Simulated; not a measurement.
# TiH2 (singlet): wave-function methods side by side at distance Ti1–H2 = 6.207 Å, def2-SVP

The task here is to estimate one member of a computed series from the others.

The runs use an electronic-structure code, Gaussian basis; def2-SVP, core rule «outside noble gas», up to 9 orbitals frozen.

The runs, in order: UHF; CCSD(T) on RHF; CCSD(T) on UHF; CISD; CCSDT(Q) on RHF; CCSDT(Q) on UHF; CASSCF and MRCISD+Q, 2 electrons in 2 orbitals; CASSCF and NEVPT2, 2 electrons in 2 orbitals; Full CI.

32 further runs of the same task are left out: 9 for a known fault of the program, 19 that didn't finish, 4 set aside as unsound or not needed.

## What is computed

The geometry derives from a PBE0/def2-TZVP stationary point (not a proven minimum). One bond is set to the value named and the two fragments are kept rigid.

3 atoms, charge 0, spin multiplicity 1.

Atoms are counted from 1 here; the program's logs count them from 0.

Bond lengths: Ti1–H3 1.847 Å.

As a file:

| atom | x (Å) | y (Å) | z (Å) |
| --- | --- | --- | --- |
| Ti1 | 0.0000 | 0.0000 | 1.4532 |
| H2 | 0.0000 | 0.0000 | -4.7538 |
| H3 | 0.0000 | 0.0000 | 3.3006 |

Set-up of the first run:

Input file in.yaml:

```yaml
crystal:
  periodic: [false, false, false]
  atoms:
    - {symbol: Ti, position_ang: [0.000000, 0.000000, 1.453200]}
    - {symbol: H, position_ang: [0.000000, 0.000000, -4.753800]}
    - {symbol: H, position_ang: [0.000000, 0.000000, 3.300600]}
basis:
  gaussian: {orbitals: def2-SVP}
magnetization: {spin_polarized: true, initial_magnetization: 0}
hamiltonian: {xc: hf}
output: {orbitals: {seedname: orbitals}}
```

The run is started by

```sh
$ dft run in.yaml --threads 1 --pin off --events-out ev --progress --plain --max-ram 2393MiB
```

Steps of the session up to this table: UHF; CCSD(T) on RHF; CCSD(T) on UHF; CISD; CCSDT(Q) on RHF; CCSDT(Q) on UHF; CASSCF and MRCISD+Q, 2 electrons in 2 orbitals; CASSCF and NEVPT2, 2 electrons in 2 orbitals; Full CI.

One of the session's tables, all rows but one given; the rest of the session is left out.

It belongs to the step «Misses and costs». 

| method | from FCI (meV) |
| --- | --- |
| RHF | +6631.1 |
| RMP2 | +3343.7 |
| CISD | +2060.0 |
| RCCSD | +1447.8 |
| RCCSD(T) | +734.6 |
| RCCSDT | +1066.0 |
| RCCSDT(Q) | +952.8 |
| CASSCF pair | +2739.4 |
| NEVPT2 pair | +1004.3 |
| MRCISD pair | ? |
| MRCISD+Q pair | -176.7 |
| FCI | 0 |

**Question.** Estimate the row for MRCISD pair.

As computed: from FCI (meV): +264.1. In the column «from FCI (meV)» it lies between FCI (0) and RCCSD(T) (+734.6).

Left out of the table: UHF, UMP2, UCCSD, UCCSD(T), UCCSDT, UCCSDT(Q) (another determinant or state than the rows shown).

Caveats from the session: The report flags that the cluster equations may have other roots. The program flags RCCSD(T), RCCSDT(Q) as in doubt, so those rows may rest on another solution; read them beside their warnings. MRCISD+Q pair falls below full CI: the +Q correction isn't variational, and the cores differ from full CI's. Warnings in the runs' records: large orbital response.

Timing: 9 timed runs behind this (inputs of 3 atoms) took 3.1 s to 5.5 min of wall time each (median 18 s), on one thread of Arm Neoverse N1. Of these: CCSD(T)/def2-SVP (2 runs), 18 to 48 s each; CCSDT(Q)/def2-SVP (2 runs), 30 s to 3.2 min each. The times give a sense of scale, and aren't a controlled comparison. The hosts were shared with other jobs. The program was a development build.
